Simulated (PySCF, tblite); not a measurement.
# C₄H₁₃FGeSi₂: geometry, infrared bands and NMR shifts

Aim: predict the infrared bands and NMR shifts of C₄H₁₃FGeSi₂ (`C=C[Si@@H](CC)[Si@H](F)[GeH3]`).

The runs use tblite 0.8.0 and PySCF 2.14.0, with density-fitted response routines of our own; the level of theory stands in each step. All values are computed, except where a source is named. Atoms are numbered from 0 throughout.

## Step 1: Starting geometry

21 atoms, charge 0, multiplicity 1; geometry from: force field or distance geometry start.

Bonds of the start (Å): C0–C1 1.33, C1–Si2 1.85, Si2–C3 1.89, C3–C4 1.53, Si2–Si5 2.22, Si5–F6 1.69, Si5–Ge7 2.31, C0–H8 1.08, C0–H9 1.08, C1–H10 1.08, Si2–H11 1.48, C3–H12 1.09, C3–H13 1.10, C4–H14 1.10, C4–H15 1.12, C4–H16 1.11, Si5–H17 1.47, Ge7–H18 1.54, Ge7–H19 1.55, Ge7–H20 1.56.

## Step 2: Geometry optimisation with GFN2-xTB

Job settings and geometry (Å):

```
{"job": {"kind": "relax", "xc": "GFN2-xTB", "basis": "xTB"}, "charge": 0, "multiplicity": 1}
C      1.088900     2.404600    -0.550700
C      0.285500     2.258900     0.503500
Si    -0.544300     0.644400     0.866700
C     -1.586000     0.148300    -0.627200
C     -2.366600    -1.138200    -0.329700
Si     0.959800    -0.925600     1.327900
F      2.045100    -0.340900     2.484100
Ge     2.122200    -1.491900    -0.587400
H      1.565600     3.359300    -0.733800
H      1.245200     1.590700    -1.240800
H      0.121300     3.087200     1.184500
H     -1.432800     0.816400     2.033500
H     -0.920200    -0.014800    -1.479700
H     -2.289200     0.961400    -0.859000
H     -1.673900    -1.971400    -0.137800
H     -3.037700    -0.995200     0.550500
H     -2.985700    -1.388900    -1.217800
H      0.275400    -2.121200     1.850300
H      2.975000    -0.292300    -1.054400
H      3.046800    -2.702200    -0.289100
H      1.096800    -1.871300    -1.694100
```

Command:

```sh
$ OMP_NUM_THREADS=1 python probes_run.py task.json out
```

The driver reads the jobs from task.json and runs them one after another.

What it wrote:

```text
step      E/eV     max force
  0    -688.38120    1.752
  1    -688.51458    0.825
  2    -688.59199    1.049
  3    -688.63799    0.863
  4    -688.71368    0.631
  5    -688.73961    0.407
  6    -688.76919    0.409
  7    -688.79438    0.404
  8    -688.81511    0.356
  9    -688.82786    0.197
 10    -688.83465    0.163
 11    -688.83844    0.158
 12    -688.84218    0.180
 13    -688.84579    0.184
 14    -688.84885    0.127
 15    -688.85070    0.075
 16    -688.85159    0.064
 17    -688.85218    0.068
 18    -688.85284    0.062
 19    -688.85360    0.062
 20    -688.85432    0.069
 21    -688.85487    0.055
 22    -688.85530    0.057
 23    -688.85564    0.041
 24    -688.85586    0.036
 25    -688.85600    0.027
 26    -688.85612    0.033
 27    -688.85627    0.033
 28    -688.85647    0.041
 29    -688.85668    0.036
 30    -688.85686    0.031
 31    -688.85702    0.032
 32    -688.85721    0.045
 33    -688.85743    0.047
 34    -688.85767    0.038
 35    -688.85789    0.036
 36    -688.85808    0.035
 37    -688.85828    0.042
 38    -688.85850    0.041
 39    -688.85871    0.041
 40    -688.85889    0.031
 41    -688.85904    0.029
 42    -688.85919    0.028
 43    -688.85932    0.029
 44    -688.85945    0.027
 45    -688.85958    0.030
 46    -688.85970    0.028
 47    -688.85982    0.028
 48    -688.85991    0.022
 49    -688.85998    0.021
 50    -688.86005    0.021
 51    -688.86013    0.023
 52    -688.86022    0.027
 53    -688.86032    0.028
 54    -688.86040    0.027
 55    -688.86048    0.022
 56    -688.86057    0.031
 57    -688.86066    0.031
 58    -688.86075    0.019
 59    -688.86081    0.016
 60    -688.86086    0.017
 61    -688.86092    0.028
 62    -688.86101    0.033
 63    -688.86110    0.027
 64    -688.86118    0.019
 65    -688.86124    0.020
 66    -688.86131    0.026
 67    -688.86141    0.033
 68    -688.86153    0.031
 69    -688.86165    0.032
 70    -688.86177    0.038
 71    -688.86193    0.037
 72    -688.86215    0.045
 73    -688.86242    0.041
 74    -688.86264    0.028
 75    -688.86279    0.022
 76    -688.86291    0.032
 77    -688.86304    0.040
 78    -688.86319    0.033
 79    -688.86331    0.023
 80    -688.86342    0.022
 81    -688.86354    0.028
 82    -688.86372    0.039
 83    -688.86391    0.035
 84    -688.86399    0.038
 85    -688.86417    0.024
 86    -688.86428    0.028
 87    -688.86447    0.035
 88    -688.86468    0.041
 89    -688.86497    0.030
 90    -688.86521    0.030
 91    -688.86540    0.034
 92    -688.86559    0.040
 93    -688.86577    0.031
 94    -688.86592    0.021
 95    -688.86603    0.024
 96    -688.86614    0.033
 97    -688.86629    0.042
 98    -688.86648    0.029
 99    -688.86667    0.031
100    -688.86679    0.030
101    -688.86693    0.032
102    -688.86708    0.039
103    -688.86727    0.041
104    -688.86748    0.040
105    -688.86771    0.037
106    -688.86790    0.035
107    -688.86818    0.038
108    -688.86849    0.051
109    -688.86884    0.058
110    -688.86915    0.047
111    -688.86939    0.040
112    -688.86950    0.083
113    -688.86983    0.050
114    -688.87014    0.039
115    -688.87066    0.051
116    -688.87099    0.046
117    -688.87121    0.035
118    -688.87140    0.035
119    -688.87161    0.041
120    -688.87184    0.042
121    -688.87209    0.038
122    -688.87233    0.036
123    -688.87253    0.041
124    -688.87277    0.049
125    -688.87303    0.038
126    -688.87333    0.036
127    -688.87350    0.028
128    -688.87362    0.024
129    -688.87370    0.023
130    -688.87378    0.022
131    -688.87386    0.020
132    -688.87393    0.020
133    -688.87399    0.018
134    -688.87404    0.016
135    -688.87408    0.017
136    -688.87412    0.013
137    -688.87415    0.011
138    -688.87418    0.011
139    -688.87420    0.011
140    -688.87423    0.011
141    -688.87425    0.011
142    -688.87428    0.012
143    -688.87430    0.013
144    -688.87435    0.014
145    -688.87440    0.020
146    -688.87448    0.022
147    -688.87456    0.020
148    -688.87465    0.015
149    -688.87471    0.016
150    -688.87478    0.017
151    -688.87483    0.017
152    -688.87489    0.016
153    -688.87494    0.019
154    -688.87501    0.019
155    -688.87508    0.017
156    -688.87515    0.020
157    -688.87520    0.018
158    -688.87527    0.021
159    -688.87534    0.019
160    -688.87543    0.023
161    -688.87552    0.029
162    -688.87562    0.027
163    -688.87572    0.022
164    -688.87584    0.032
165    -688.87594    0.039
166    -688.87603    0.027
167    -688.87614    0.017
168    -688.87622    0.014
169    -688.87627    0.016
170    -688.87634    0.022
171    -688.87644    0.023
172    -688.87656    0.020
173    -688.87667    0.025
174    -688.87676    0.019
175    -688.87683    0.020
176    -688.87689    0.018
177    -688.87694    0.017
178    -688.87699    0.015
179    -688.87704    0.015
180    -688.87708    0.015
181    -688.87713    0.013
182    -688.87718    0.015
183    -688.87722    0.014
184    -688.87725    0.013
185    -688.87729    0.014
186    -688.87732    0.015
187    -688.87736    0.016
188    -688.87740    0.018
189    -688.87744    0.014
190    -688.87748    0.012
191    -688.87752    0.009
```

Step by step: (not every step is listed)

```
step  energy from step 0 (eV)  largest force (eV/Å)
   0                   0.0000                1.7520
   1                  -0.1334                0.8251
   2                  -0.2108                1.0494
   3                  -0.2568                0.8629
   4                  -0.3325                0.6312
   5                  -0.3584                0.4075
   6                  -0.3880                0.4086
   7                  -0.4132                0.4042
   8                  -0.4339                0.3564
  25                  -0.4748                0.0266
  42                  -0.4780                0.0280
  59                  -0.4796                0.0155
  76                  -0.4817                0.0319
  93                  -0.4846                0.0307
 110                  -0.4879                0.0472
 127                  -0.4923                0.0285
 144                  -0.4932                0.0144
 161                  -0.4943                0.0292
 178                  -0.4958                0.0152
 186                  -0.4961                0.0146
 187                  -0.4962                0.0156
 188                  -0.4962                0.0184
 189                  -0.4962                0.0145
 190                  -0.4963                0.0119
 191                  -0.4963                0.0092
```

Distances of close pairs at the start and the end, largest changes first:

```
   bond  before (Å)  after (Å)  change (Å)
Si2–Si5       2.223      2.322      +0.099
 Si5–F6       1.690      1.623      -0.067
Ge7–H20       1.556      1.504      -0.052
Ge7–H19       1.552      1.502      -0.050
Ge7–H18       1.544      1.500      -0.044
 C1–Si2       1.851      1.892      +0.041
Si5–Ge7       2.311      2.342      +0.031
 C4–H15       1.116      1.088      -0.028
```

The end geometry stands in the next job.

## Step 3: Infrared spectrum with GFN2-xTB

Job settings and geometry (Å):

```
{"job": {"kind": "ir", "xc": "GFN2-xTB", "basis": "xTB"}, "charge": 0, "multiplicity": 1}
C      1.336221     2.475811    -0.247792
C      0.116975     2.392837     0.261724
Si    -0.674242     0.781349     0.858554
C     -1.843940     0.147133    -0.517418
C     -2.274280    -1.300221    -0.309950
Si     0.940854    -0.838674     1.256881
F      2.065974    -0.176282     2.220981
Ge     2.089726    -1.581778    -0.643586
H      1.766522     3.406198    -0.586801
H      1.973989     1.607851    -0.349314
H     -0.466229     3.303183     0.340281
H     -1.492756     1.105541     2.045126
H     -1.350504     0.233760    -1.487813
H     -2.731409     0.778811    -0.567778
H     -1.412366    -1.967371    -0.342231
H     -2.763736    -1.423885     0.653790
H     -2.969637    -1.613914    -1.086823
H      0.541534    -1.991971     2.067665
H      3.538321    -1.207653    -0.755931
H      2.091339    -3.064360    -0.885292
H      1.508720    -1.049423    -1.924746
```

What it wrote:

```text
mode    cm-1     km/mol
  1      16.6      0.14
  2      29.2      0.09
  3      45.3      0.11
  4      58.1      0.44
  5      62.7      0.10
  6      81.3      1.78
  7     115.6      0.72
  8     146.9     14.89
  9     161.5      0.45
 10     171.6     11.15
 11     234.2      0.58
 12     281.3      4.70
 13     321.7     14.55
 14     353.3     14.83
 15     365.5     36.35
 16     384.6     18.47
 17     455.3      2.94
 18     478.7     17.94
 19     575.9    502.62
 20     609.7     63.36
 21     621.6     74.37
 22     671.3    144.20
 23     688.9     74.30
 24     721.8     79.75
 25     741.1     91.78
 26     772.9    253.10
 27     829.8    426.88
 28     890.9    109.99
 29     898.9    119.36
 30     921.2     19.38
 31     975.4     10.86
 32    1001.3     12.17
 33    1016.4     15.32
 34    1017.6      9.18
 35    1074.5      9.36
 36    1239.4      2.13
 37    1262.6      3.44
 38    1284.6      2.35
 39    1416.9      3.61
 40    1418.8      0.52
 41    1482.7      1.69
 42    1503.7      0.78
 43    1512.0      3.88
 44    1661.2      8.72
 45    1919.7    244.07
 46    2005.0    548.34
 47    2018.5    468.48
 48    2126.2    345.83
 49    2207.3    342.81
 50    2963.1     29.54
 51    2984.2      8.44
 52    2993.9     81.08
 53    3017.5     37.80
 54    3020.4     30.76
 55    3029.9     30.70
 56    3043.1     54.56
 57    3079.9     58.93
```

The strongest bands and the atoms that carry them (share of the mass-weighted mode):

```
cm⁻¹  km/mol                         atoms
 576   502.6            H11 48 %, H17 37 %
 773   253.1             F6 52 %, Si5 37 %
 830   426.9  H18 30 %, H19 29 %, H20 26 %
1920   244.1  H20 39 %, H19 34 %, H18 26 %
2005   548.3            H20 53 %, H19 43 %
2018   468.5            H18 70 %, H19 21 %
2126   345.8                      H11 97 %
2207   342.8                      H17 96 %
```

## Step 4: Nuclear shieldings: PBE0/pcSseg-1

Settings changed since step 3:

```diff
@@ -1,2 +1,2 @@
-{"job": {"kind": "ir", "xc": "GFN2-xTB", "basis": "xTB"}, "charge": 0, "multiplicity": 1}
+{"job": {"kind": "nmr", "xc": "PBE0", "basis": "pcSseg-1"}, "charge": 0, "multiplicity": 1}
 C      1.336221     2.475811    -0.247792
```

Level: GIAO PBE0/pcSseg-1 NMR shielding, non-relativistic, gas phase.

What it wrote:

```text
coarse grid: 78400 points
cycle   1  E = -2914.9209484114  dE = -1.922e-01  |g| = 1.049e+00  |ddm| = 4.148e+00
cycle   2  E = -2914.8200999323  dE =  1.008e-01  |g| = 1.274e+00  |ddm| = 1.695e+00
cycle   3  E = -2915.0379212809  dE = -2.178e-01  |g| = 1.952e-01  |ddm| = 1.226e+00
cycle   4  E = -2915.0430663610  dE = -5.145e-03  |g| = 5.788e-02  |ddm| = 1.978e-01
cycle   5  E = -2915.0435162072  dE = -4.498e-04  |g| = 7.645e-03  |ddm| = 5.069e-02
cycle   6  E = -2915.0435272483  dE = -1.104e-05  |g| = 3.635e-03  |ddm| = 1.024e-02
cycle   7  E = -2915.0435304919  dE = -3.244e-06  |g| = 9.489e-04  |ddm| = 3.583e-03
final grid: 163168 points
cycle   8  E = -2915.0435809593  dE =  2.519e-07  |g| = 1.585e-03  |ddm| = 3.763e-03
cycle   9  E = -2915.0435796452  dE =  1.314e-06  |g| = 2.769e-03  |ddm| = 3.528e-03
cycle  10  E = -2915.0435815860  dE = -1.941e-06  |g| = 1.396e-04  |ddm| = 2.203e-03
cycle  11  E = -2915.0435815898  dE = -3.759e-09  |g| = 2.057e-05  |ddm| = 1.265e-04
cycle  12  E = -2915.0435815899  dE = -5.548e-11  |g| = 4.866e-06  |ddm| = 2.830e-05
converged SCF energy = -2915.0435815899

GIAO shielding tensors (ppm)
atom      isotropic    diamagn.    paramagn.     s11        s22        s33       span
  0 C       41.367     256.159    -214.791    -82.035     46.709    159.427    241.462
  1 C       46.008     262.826    -216.818    -74.323     36.486    175.860    250.184
  2 Si     388.366     882.953    -494.586    352.950    397.054    415.095     62.145
  3 C      176.156     254.930     -78.773    168.116    171.715    188.638     20.523
  4 C      173.996     248.529     -74.533    164.460    172.339    185.188     20.728
  5 Si     319.517     877.915    -558.398    205.317    292.418    460.815    255.498
  6 F      441.298     466.067     -24.769    365.109    456.782    502.003    136.894
  7 Ge    1718.539    2760.144   -1041.605   1674.647   1721.089   1759.881     85.234
  8 H       25.162      28.635      -3.473     23.013     24.136     28.336      5.322
  9 H       25.364      34.595      -9.231     22.929     24.393     28.769      5.840
 10 H       25.053      30.068      -5.015     23.332     24.651     27.175      3.843
 11 H       27.043      30.556      -3.512     24.352     24.603     32.175      7.823
 12 H       30.829      34.419      -3.589     27.902     28.971     35.615      7.714
 13 H       30.622      31.282      -0.660     25.607     28.902     37.357     11.750
 14 H       31.527      32.226      -0.699     25.883     32.159     36.538     10.654
 15 H       30.848      30.012       0.836     26.938     28.695     36.912      9.974
 16 H       30.338      28.624       1.714     25.278     27.284     38.451     13.174
 17 H       25.195      29.007      -3.812     22.542     24.601     28.443      5.901
 18 H       28.272      30.003      -1.731     21.738     22.638     40.439     18.701
 19 H       28.369      29.829      -1.460     21.789     22.497     40.819     19.030
 20 H       28.458      32.062      -3.604     21.648     24.664     39.061     17.413
```

Run time: 1.9 min. Hardware: 1 thread of Arm Neoverse N1, shared host; peak memory 1.1 GiB.

Shifts follow as δ = σ(reference) − σ, with reference shieldings (ppm) from runs at the same level and on the same kind of geometry: 1H TMS 31.72, 13C TMS 186.9, 29Si TMS 349.2, 19F CFCl3 170.9, 73Ge GeMe4 1331. The references are single molecules in the gas phase, so shifts against H2O, NH3, PH3, H3PO4 or CFCl3 are not on the usual liquid scales and can be off by tens of ppm. Atoms listed in one row are averaged.

```
        atoms                                environment  σ (ppm)  δ (ppm)
           C0                       terminal =CH2 carbon     41.4    145.6
           C1                                  alkene CH     46.0    140.9
           C4                              methyl carbon    174.0     12.9
           C3                       sp3 CH2 bonded to Si    176.2     10.8
          H10                   hydrogen on an alkene CH    25.05     6.66
           H8         hydrogen on a terminal =CH2 carbon    25.16     6.56
          H17  hydrogen on a silicon bonded to F, Ge, Si    25.20     6.52
           H9         hydrogen on a terminal =CH2 carbon    25.36     6.35
          H11    hydrogen on a silicon bonded to 2 C, Si    27.04     4.67
H18, H19, H20       hydrogen on a germanium bonded to Si    28.37     3.35
          H13        hydrogen on an sp3 CH2 bonded to Si    30.62     1.10
          H12        hydrogen on an sp3 CH2 bonded to Si    30.83     0.89
H14, H15, H16                hydrogen on a methyl carbon    30.90     0.81
          Si5             silicon bonded to F, Ge, Si, H    319.5     29.6
          Si2               silicon bonded to 2 C, Si, H    388.4    -39.2
           F6                      fluorine bonded to Si    441.3   -270.4
          Ge7                germanium bonded to Si, 3 H     1719     -388
```

The run also stored atomic charges by several schemes (e):

```
atoms  Mulliken    IAO  Hirshfeld  ESP fit
   C0     -0.16  -0.27      -0.08    -0.31
   C1     -0.48  -0.40      -0.13    -0.31
  Si2      0.50   0.60       0.28     0.26
   C3     -0.56  -0.52      -0.16    -0.13
   C4     -0.30  -0.41      -0.12    -0.12
  Si5      0.67   0.67       0.27     0.51
   F6     -0.43  -0.54      -0.21    -0.31
  Ge7     -0.27   0.13       0.19     0.07
```

Mayer bond orders: C0–C1 1.99, C1–Si2 0.88, Si2–C3 0.90, C3–C4 1.05, Si2–Si5 0.89, Si5–F6 0.89, Si5–Ge7 0.84.

## Step 5: Outcome

| quantity | value |
| --- | --- |
| strongest single infrared mode (GFN2-xTB) | 2005 cm⁻¹, 548 km/mol |
| zero-point energy (GFN2-xTB) | 92.9 kcal/mol |
| 13C shifts against TMS (PBE0/pcSseg-1) | 145.6, 140.9, 12.9, 10.8 ppm |
| 1H shifts against TMS (PBE0/pcSseg-1, means over atoms taken as alike) | 6.66, 6.56, 6.52, 6.35, 4.67, 3.35, 1.10, 0.89, 0.81 ppm |
| 29Si shifts against TMS (PBE0/pcSseg-1) | 29.6, -39.2 ppm |
| 19F shifts against CFCl3 (PBE0/pcSseg-1) | -270.4 ppm |
| 73Ge shifts against GeMe4 (PBE0/pcSseg-1) | -388 ppm |

The optimisation took 191 steps and gained 0.496 eV; among the close pairs (by a distance rule), Si2–Si5 changed most, from 2.223 to 2.322 Å. All 57 modes are real, so the xTB geometry is a minimum. The strongest single mode, at 2005 cm⁻¹, moves mainly H20 and H19. GFN2-xTB is a fitted tight-binding method: band positions and strengths are rough. Its intensities can rank the bands wrongly. C0 (terminal =CH2 carbon) lies farthest downfield among carbon, at 145.6 ppm; an sp2 carbon of a C=C bond. H10 (hydrogen on an alkene CH) lies farthest downfield among hydrogen, at 6.66 ppm; attached to an sp2 carbon and in the plane of the double bond. Spin-orbit coupling is left out, which matters for shieldings and couplings at and beside the heavy atoms.
